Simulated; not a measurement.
# FH₄Si, charge −1: a pair, distance and slip

How does the energy of FH4Si, charge −1 change over two coordinates at once? A grid of runs gives the map.

Program: an electronic-structure code. Level of theory: RKS wB97X-V/def2-SVPD. These are calculated values, not measurements.

### 1 The starting structure

6 atoms, charge -1, spin multiplicity 1.

Atoms are counted from 1 here; the program's logs count them from 0.

Bond lengths: F1–Si2 1.839 Å, Si2–H3 1.530 Å, Si2–H4 1.530 Å, Si2–H5 1.601 Å, Si2–H6 1.530 Å. Angles: F1–Si2–H3 88.2°, F1–Si2–H4 88.2°, F1–Si2–H5 180.0°, F1–Si2–H6 88.2°, H3–Si2–H4 119.9°, H3–Si2–H5 91.8°, H3–Si2–H6 119.9°, H4–Si2–H5 91.8°, H4–Si2–H6 119.9°, H5–Si2–H6 91.8°.

Coordinates:

```
F    -0.36967    0.00760   -1.73698
Si    0.01317   -0.00029    0.06188
H     1.34472    0.67678   -0.26685
H    -1.23957    0.84868    0.28405
H     0.34654   -0.00712    1.62822
H    -0.09519   -1.52566    0.02968
```

This geometry comes from a loose relaxation at PBE in a small basis, which is not shown.

### 2 Geometry optimisation

Input file input.yaml:

```yaml
crystal:
  periodic: [false, false, false]
  atoms:
    - { symbol: F, position_ang: [-0.369673, 0.007603, -1.736976] }
    - { symbol: Si, position_ang: [0.013175, -0.000288, 0.061881] }
    - { symbol: H, position_ang: [1.344715, 0.676778, -0.266853] }
    - { symbol: H, position_ang: [-1.239569, 0.848681, 0.284052] }
    - { symbol: H, position_ang: [0.346539, -0.007116, 1.628216] }
    - { symbol: H, position_ang: [-0.095188, -1.525659, 0.029679] }
total_charge: -1
basis:
  gaussian: { orbitals: def2-SVPD }
hamiltonian:
  xc: { name: wB97X-V }
output:
  forces: true
relax:
  f_tol: 0.003
  max_steps: 120
```

On the command line:

```bash
> dft run input.yaml --threads 1 --pin off --max-ram 2560MiB --backend cpu --events-out ev --progress --plain --runs-dir out
```

Output, shortened:

```text
Warning: RAYON_NUM_THREADS=1 ignored (pool sized by the plan → 1); use --threads N
[...]
Functional definition: wB97X-V
[...]
      + integral(e_c_pw_opposite_spin*poly(b97_u_opposite, cos0, cos1)) + vv10(b, c)
678 factors; their error is unknown
325 factors; integrals over basis functions are off by at most 1.3e-6 eV
[...]
mean field -10654.33986401 eV, -391.5397682316 hartree, gradient 3.1e-5 eV, S^2 0.000000; 0 other end points of the search recorded, 0 dependent functions left out
[...]
reference -10654.33986214 eV, -391.5397681626 hartree; 14, 14 occupied and 65, 65 virtual orbitals, 678 factors
relax step   1: F+E_penalty+E_count = -10654.33986401 eV  Δ(F+E_penalty+E_count) = +0.000e0 eV  max|allowed force component| = 2.669e-1 eV/Å  Δτ_max = 0.0000 Å  (24 SCF iters, accepted)
[...]
relax step   4: F+E_penalty+E_count = -10654.34769925 eV  Δ(F+E_penalty+E_count) = -3.339e-4 eV  max|allowed force component| = 1.045e-2 eV/Å  Δτ_max = 0.0054 Å  (30 SCF iters, accepted)
[...]
relax step   5: F+E_penalty+E_count = -10654.34770561 eV  Δ(F+E_penalty+E_count) = -6.364e-6 eV  max|allowed force component| = 7.789e-4 eV/Å  Δτ_max = 0.0008 Å  (20 SCF iters, accepted)
678 factors; their error is unknown
325 factors; integrals over basis functions are off by at most 1.2e-6 eV
mean field -10654.34770561 eV, -391.5400564049 hartree, gradient 3.9e-5 eV, S^2 0.000000; 1 other end points of the search recorded, 0 dependent functions left out
[...]
reference -10654.34770374 eV, -391.5400563360 hartree; 14, 14 occupied and 65, 65 virtual orbitals, 678 factors
Total energy: -10654.34770374 eV, -391.5400563360 hartree
Atom 0 at    -0.365844     0.007629    -1.718888 Å, force    -0.000005    -0.000026    -0.000057 eV/Å
Atom 1 at     0.013094    -0.000274     0.061515 Å, force    -0.000172     0.000038    -0.000779 eV/Å
Atom 2 at     1.333209     0.671182    -0.266630 Å, force    -0.000218    -0.000138     0.000108 eV/Å
Atom 3 at    -1.229798     0.841684     0.279663 Å, force     0.000233    -0.000167     0.000034 eV/Å
Atom 4 at     0.344110    -0.007177     1.616688 Å, force     0.000144     0.000038     0.000701 eV/Å
Atom 5 at    -0.094773    -1.513045     0.027652 Å, force     0.000018     0.000255    -0.000006 eV/Å
Dipole moment:    -0.030633     0.000639    -0.143945 e Å
```

Run time: 35 s. Hardware: 1 thread of Intel Xeon Platinum 8259CL at 2.50GHz (Skylake/Cascade Lake), shared host; peak memory 0.2 GiB.

Energy and force along the way:

```tsv
step	energy from step 1 (eV)	largest force component (eV/Å)
1	0.0000	0.2669
2	-0.0067	0.1337
3	-0.0075	0.0913
4	-0.0078	0.0105
5	-0.0078	0.0008
```

Bonds that changed most:

```tsv
bond	before (Å)	after (Å)	change (Å)
F1–Si2	1.839	1.820	-0.019
Si2–H6	1.530	1.517	-0.013
Si2–H3	1.530	1.517	-0.013
Si2–H4	1.530	1.517	-0.013
Si2–H5	1.601	1.590	-0.011
```

### 3 Reference: SiH₄ by itself

Input file input.yaml:

```yaml
crystal:
  periodic: [false, false, false]
  atoms:
    - { symbol: Si, position_ang: [0.013094, -0.000274, 0.061515] }
    - { symbol: H, position_ang: [1.333209, 0.671182, -0.26663] }
    - { symbol: H, position_ang: [-1.229798, 0.841684, 0.279663] }
    - { symbol: H, position_ang: [0.34411, -0.007177, 1.616688] }
    - { symbol: H, position_ang: [-0.094773, -1.513045, 0.027652] }
basis:
  gaussian: { orbitals: def2-SVPD }
hamiltonian:
  xc: { name: wB97X-V }
output:
  forces: true
```

On the command line:

```bash
> dft run input.yaml --threads 1 --pin off --max-ram 2560MiB --backend cpu --events-out ev --progress --plain --runs-dir out
```

Output, shortened:

```text
Warning: RAYON_NUM_THREADS=1 ignored (pool sized by the plan → 1); use --threads N
[...]
[... 1 set-up line as earlier in the session ...]
[...]
      + integral(e_c_pw_opposite_spin*poly(b97_u_opposite, cos0, cos1)) + vv10(b, c)
493 factors; their error is unknown
255 factors; integrals over basis functions are off by at most 5.0e-6 eV
[...]
mean field -7937.73374713 eV, -291.7063348180 hartree, gradient 1.9e-5 eV, S^2 0.000000; 0 other end points of the search recorded, 0 dependent functions left out
[...]
reference -7937.73374558 eV, -291.7063347608 hartree; 9, 9 occupied and 47, 47 virtual orbitals, 493 factors
Total energy: -7937.73374558 eV, -291.7063347608 hartree
Atom 0 at     0.013094    -0.000274     0.061515 Å, force     0.802076    -0.016723     3.768873 eV/Å
Atom 1 at     1.333209     0.671182    -0.266630 Å, force    -0.723559    -0.260403    -0.825947 eV/Å
Atom 2 at    -1.229798     0.841684     0.279663 Å, force     0.286533    -0.327605    -1.041245 eV/Å
Atom 3 at     0.344110    -0.007177     1.616688 Å, force    -0.204249     0.004306    -0.959703 eV/Å
Atom 4 at    -0.094773    -1.513045     0.027652 Å, force    -0.160800     0.600425    -0.941977 eV/Å
Dipole moment:    -0.051367     0.001071    -0.241355 e Å
```

Wall time 3.4 s (1 thread of Intel Xeon Platinum 8259CL at 2.50GHz (Skylake/Cascade Lake), shared host); peak memory 0.14 GiB.

### 4 The part F− alone

Input file input.yaml:

```yaml
crystal:
  periodic: [false, false, false]
  atoms:
    - { symbol: F, position_ang: [-0.365844, 0.007629, -1.718888] }
total_charge: -1
basis:
  gaussian: { orbitals: def2-SVPD }
hamiltonian:
  xc: { name: wB97X-V }
```

On the command line:

```bash
> dft run input.yaml --threads 1 --pin off --max-ram 2560MiB --backend cpu --events-out ev --progress --plain --runs-dir out
```

Output, shortened:

```text
Warning: RAYON_NUM_THREADS=1 ignored (pool sized by the plan → 1); use --threads N
[...]
[... 1 set-up line as earlier in the session ...]
[...]
      + integral(e_c_pw_opposite_spin*poly(b97_u_opposite, cos0, cos1)) + vv10(b, c)
155 factors; their error is unknown
45 factors; integrals over basis functions are off by at most 7.7e-5 eV
[...]
mean field -2714.23130838 eV, -99.7461608108 hartree, gradient 2.9e-5 eV, S^2 0.000000; 0 other end points of the search recorded, 0 dependent functions left out
reference -2714.23130732 eV, -99.7461607720 hartree; 5, 5 occupied and 18, 18 virtual orbitals, 155 factors
Total energy: -2714.23130732 eV, -99.7461607720 hartree
```

Run time: 0.47 s. Hardware: 1 thread of Intel Xeon Platinum 8259CL at 2.50GHz (Skylake/Cascade Lake), shared host; peak memory 0.091 GiB.

### 5 Setting up the map

First coordinate, separation of Si2 and F1 along their line in the relaxed pair: 9 values from 1.529 to 3.529 Å. Second coordinate, sideways slip of F1: 9 values from −1.500 Å.

Nothing else is relaxed (both partners rigid). Energies count from the ion and the molecule far apart, frozen as in the relaxed pair, each in its own basis (no counterpoise correction). Points are written as (first, second).

Of the runs on the grid, 3 are shown in the steps below; the others differ only in the two coordinates.

### 6 The run at (1.816 Å, 0.000 Å)

Input file input.yaml:

```yaml
crystal:
  periodic: [false, false, false]
  atoms:
    - { symbol: F, position_ang: [-0.364949, 0.00761, -1.714683] }
    - { symbol: Si, position_ang: [0.013094, -0.000274, 0.061515] }
    - { symbol: H, position_ang: [1.333209, 0.671182, -0.26663] }
    - { symbol: H, position_ang: [-1.229798, 0.841684, 0.279663] }
    - { symbol: H, position_ang: [0.34411, -0.007177, 1.616688] }
    - { symbol: H, position_ang: [-0.094773, -1.513045, 0.027652] }
total_charge: -1
basis:
  gaussian: { orbitals: def2-SVPD }
hamiltonian:
  xc: { name: wB97X-V }
output:
  forces: true
```

On the command line:

```bash
> dft run input.yaml --threads 1 --pin off --max-ram 2560MiB --backend cpu --events-out ev --progress --plain --runs-dir out
```

Output, shortened:

```text
Warning: RAYON_NUM_THREADS=1 ignored (pool sized by the plan → 1); use --threads N
[...]
[... 1 set-up line as earlier in the session ...]
[...]
      + integral(e_c_pw_opposite_spin*poly(b97_u_opposite, cos0, cos1)) + vv10(b, c)
678 factors; their error is unknown
321 factors; integrals over basis functions are off by at most 1.0e-5 eV
[...]
mean field -10654.34759230 eV, -391.5400522407 hartree, gradient 3.1e-5 eV, S^2 0.000000; 0 other end points of the search recorded, 0 dependent functions left out
[...]
reference -10654.34759042 eV, -391.5400521719 hartree; 14, 14 occupied and 65, 65 virtual orbitals, 678 factors
Total energy: -10654.34759042 eV, -391.5400521719 hartree
Atom 0 at    -0.364949     0.007610    -1.714683 Å, force    -0.010978     0.000202    -0.051603 eV/Å
Atom 1 at     0.013094    -0.000274     0.061515 Å, force     0.006971    -0.000097     0.032733 eV/Å
Atom 2 at     1.333209     0.671182    -0.266630 Å, force     0.005842     0.002286     0.004748 eV/Å
Atom 3 at    -1.229798     0.841684     0.279663 Å, force    -0.003067     0.002882     0.006667 eV/Å
Atom 4 at     0.344110    -0.007177     1.616688 Å, force     0.000365     0.000029     0.001745 eV/Å
Atom 5 at    -0.094773    -1.513045     0.027652 Å, force     0.000866    -0.005302     0.005710 eV/Å
Dipole moment:    -0.031650     0.000660    -0.148721 e Å
```

It took 6.1 s on 1 thread of Intel Xeon Platinum 8259CL at 2.50GHz (Skylake/Cascade Lake), shared host; peak memory 0.18 GiB.

That is −2.38 eV from the zero.

### 7 The run at (3.529 Å, 0.750 Å)

Changes to input.yaml since step 6:

```diff
@@ -3,3 +3,3 @@
   atoms:
-    - { symbol: F, position_ang: [-0.364949, 0.00761, -1.714683] }
+    - { symbol: F, position_ang: [-0.440793, 0.708201, -3.446817] }
     - { symbol: Si, position_ang: [0.013094, -0.000274, 0.061515] }
```

On the command line:

```bash
> dft run input.yaml --threads 1 --pin off --max-ram 2560MiB --backend cpu --events-out ev --progress --plain --runs-dir out
```

Output, shortened:

```text
Warning: RAYON_NUM_THREADS=1 ignored (pool sized by the plan → 1); use --threads N
[...]
[... 1 set-up line as earlier in the session ...]
[...]
      + integral(e_c_pw_opposite_spin*poly(b97_u_opposite, cos0, cos1)) + vv10(b, c)
678 factors; their error is unknown
321 factors; integrals over basis functions are off by at most 2.2e-5 eV
[...]
mean field -10652.48188397 eV, -391.4714887243 hartree, gradient 1.0e-5 eV, S^2 0.000000; 0 other end points of the search recorded, 0 dependent functions left out
[...]
reference -10652.48188200 eV, -391.4714886520 hartree; 14, 14 occupied and 65, 65 virtual orbitals, 678 factors
Total energy: -10652.48188200 eV, -391.4714886520 hartree
Atom 0 at    -0.440793     0.708201    -3.446817 Å, force     0.036593    -0.115155     0.407888 eV/Å
Atom 1 at     0.013094    -0.000274     0.061515 Å, force     0.706389     0.298292     2.677265 eV/Å
Atom 2 at     1.333209     0.671182    -0.266630 Å, force    -0.748597    -0.327409    -0.690249 eV/Å
Atom 3 at    -1.229798     0.841684     0.279663 Å, force     0.321155    -0.396723    -0.930320 eV/Å
Atom 4 at     0.344110    -0.007177     1.616688 Å, force    -0.159297    -0.053876    -0.622121 eV/Å
Atom 5 at    -0.094773    -1.513045     0.027652 Å, force    -0.156243     0.594871    -0.842463 eV/Å
Dipole moment:     0.210247    -0.398541     1.759778 e Å
```

It took 5.5 s on 1 thread of Intel Xeon Platinum 8259CL at 2.50GHz (Skylake/Cascade Lake), shared host; peak memory 0.18 GiB.

That is −0.52 eV from the zero.

### 8 Grid point (2.036 Å, −1.125 Å)

Changes to input.yaml since step 7:

```diff
@@ -3,3 +3,3 @@
   atoms:
-    - { symbol: F, position_ang: [-0.440793, 0.708201, -3.446817] }
+    - { symbol: F, position_ang: [-0.831883, -1.031166, -1.844842] }
     - { symbol: Si, position_ang: [0.013094, -0.000274, 0.061515] }
```

On the command line:

```bash
> dft run input.yaml --threads 1 --pin off --max-ram 2560MiB --backend cpu --events-out ev --progress --plain --runs-dir out
```

Output:

```text
Warning: RAYON_NUM_THREADS=1 ignored (pool sized by the plan → 1); use --threads N
Engine: dft, x86_64-unknown-linux-gnu
[... 1 set-up line as earlier in the session ...]
  parameter omega = 0.3/bohr
  parameter cx = 0.167
  parameter cx1 = 0.603
  parameter cx2 = 1.194
  parameter css0 = 0.556
  parameter css1 = -0.257
  parameter cos0 = 1.219
  parameter cos1 = -1.850
  parameter b = 6.0
  parameter c = 0.01
  exchange = spin_sum(e_x_unif_sr(omega)*poly(b97_u_x, 1 - cx, cx1, cx2)) + cx*exact_x_sr(omega) + exact_x_lr(omega)
  correlation = spin_sum(e_c_pw_same_spin*poly(b97_u_same, css0, css1))
      + integral(e_c_pw_opposite_spin*poly(b97_u_opposite, cos0, cos1)) + vv10(b, c)
678 factors; their error is unknown
321 factors; integrals over basis functions are off by at most 1.7e-5 eV
mean field evaluation 1: about -10652.4692 eV, gradient 1.5e1 eV
mean field evaluation 2: about -10652.9447 eV, gradient 9.1e0 eV
mean field evaluation 4: about -10653.0969 eV, gradient 5.1e-1 eV
mean field evaluation 8: about -10653.1556 eV, gradient 4.1e-3 eV
mean field -10653.15562993 eV, -391.4962484316 hartree, gradient 9.3e-6 eV, S^2 0.000000; 0 other end points of the search recorded, 0 dependent functions left out
the calculation of the forces begins
reference -10653.15562806 eV, -391.4962483631 hartree; 14, 14 occupied and 65, 65 virtual orbitals, 678 factors
Total energy: -10653.15562806 eV, -391.4962483631 hartree
Atom 0 at    -0.831883    -1.031166    -1.844842 Å, force     0.247285     1.167272     0.063374 eV/Å
Atom 1 at     0.013094    -0.000274     0.061515 Å, force    -0.444952    -2.019075     1.357084 eV/Å
Atom 2 at     1.333209     0.671182    -0.266630 Å, force    -0.578211    -0.051800    -0.694064 eV/Å
Atom 3 at    -1.229798     0.841684     0.279663 Å, force     0.340014    -0.027759    -0.757116 eV/Å
Atom 4 at     0.344110    -0.007177     1.616688 Å, force     0.057602     0.435545    -0.224745 eV/Å
Atom 5 at    -0.094773    -1.513045     0.027652 Å, force     0.378261     0.495817     0.255467 eV/Å
Dipole moment:     0.221278     0.370212     0.323700 e Å
```

It took 5.8 s on 1 thread of Intel Xeon Platinum 8259CL at 2.50GHz (Skylake/Cascade Lake), shared host; peak memory 0.17 GiB.

On the map this point reads −1.19 eV.

### 9 Energy over the grid

81 points were computed. Energies in eV, from the ion and the molecule far apart, frozen as in the relaxed pair, each in its own basis (no counterpoise correction):

```csv
"sideways slip of F1 (Å) ↓, separation of Si2 and F1 along their line in the relaxed pair (Å) →",1.529,1.638,1.816,2.036,2.287,2.565,2.866,3.188,3.529
1.500,−0.81,−0.91,−0.98,−0.97,−0.88,−0.76,−0.63,−0.51,−0.40
1.125,−1.11,−1.27,−1.36,−1.31,−1.15,−0.96,−0.77,−0.60,−0.46
0.750,−1.42,−1.70,−1.83,−1.71,−1.45,−1.16,−0.90,−0.68,−0.52
0.375,−1.49,−2.00,−2.23,−2.05,−1.70,−1.32,−1.00,−0.74,−0.55
0.000,−1.45,−2.09,−2.38,−2.19,−1.80,−1.39,−1.04,−0.77,−0.57
−0.375,−1.45,−1.97,−2.21,−2.05,−1.69,−1.32,−1.00,−0.74,−0.55
−0.750,−1.16,−1.52,−1.72,−1.66,−1.43,−1.15,−0.89,−0.68,−0.52
−1.125,−0.55,−0.87,−1.13,−1.19,−1.10,−0.93,−0.76,−0.59,−0.46
−1.500,−0.17,−0.44,−0.70,−0.82,−0.82,−0.73,−0.61,−0.50,−0.40
```

On the same grid, largest force on an atom (eV/Å):

```csv
"sideways slip of F1 (Å) ↓, separation of Si2 and F1 along their line in the relaxed pair (Å) →",1.529,1.638,1.816,2.036,2.287,2.565,2.866,3.188,3.529
1.500,3.3,3.2,2.9,2.7,2.6,2.6,2.7,2.9,3.1
1.125,3.1,2.9,2.7,2.3,2.1,2.2,2.4,2.7,2.9
0.750,3.8,2.3,2.1,1.8,1.6,1.7,2.1,2.5,2.8
0.375,6.7,3.0,1.2,1.5,1.5,1.3,1.7,2.3,2.7
0.000,8.5,3.8,0.1,1.4,1.6,1.3,1.6,2.2,2.6
−0.375,6.8,3.2,1.2,1.5,1.5,1.3,1.7,2.3,2.7
−0.750,4.7,2.9,2.2,1.9,1.6,1.7,2.1,2.5,2.8
−1.125,4.1,3.1,2.8,2.5,2.2,2.3,2.5,2.7,2.9
−1.500,3.5,3.4,3.1,2.9,2.7,2.7,2.8,2.9,3.1
```

### 10 Summary of results

```
                       quantity                                                                            value
                   lowest point                                                     (1.816 Å, 0.000 Å), −2.38 eV
         highest computed point                                    (1.529 Å, −1.500 Å), 2.21 eV above the lowest
largest force on an atom (eV/Å)  0.1 at (1.816 Å, 0.000 Å) to 8.5 at (1.529 Å, 0.000 Å); 0.1 at the lowest point
        time for the whole task                                                  10 min on 1 thread, shared host
```

The lowest computed point is at (1.816 Å, 0.000 Å), −2.38 eV from the ion and the molecule far apart, frozen as in the relaxed pair, each in its own basis (no counterpoise correction). No other kind of well shows on this grid. The highest computed point, (1.529 Å, −1.500 Å), lies 2.21 eV above the lowest. Round the minimum the two coordinates are nearly uncoupled. Without a counterpoise correction the wells come out somewhat too deep.
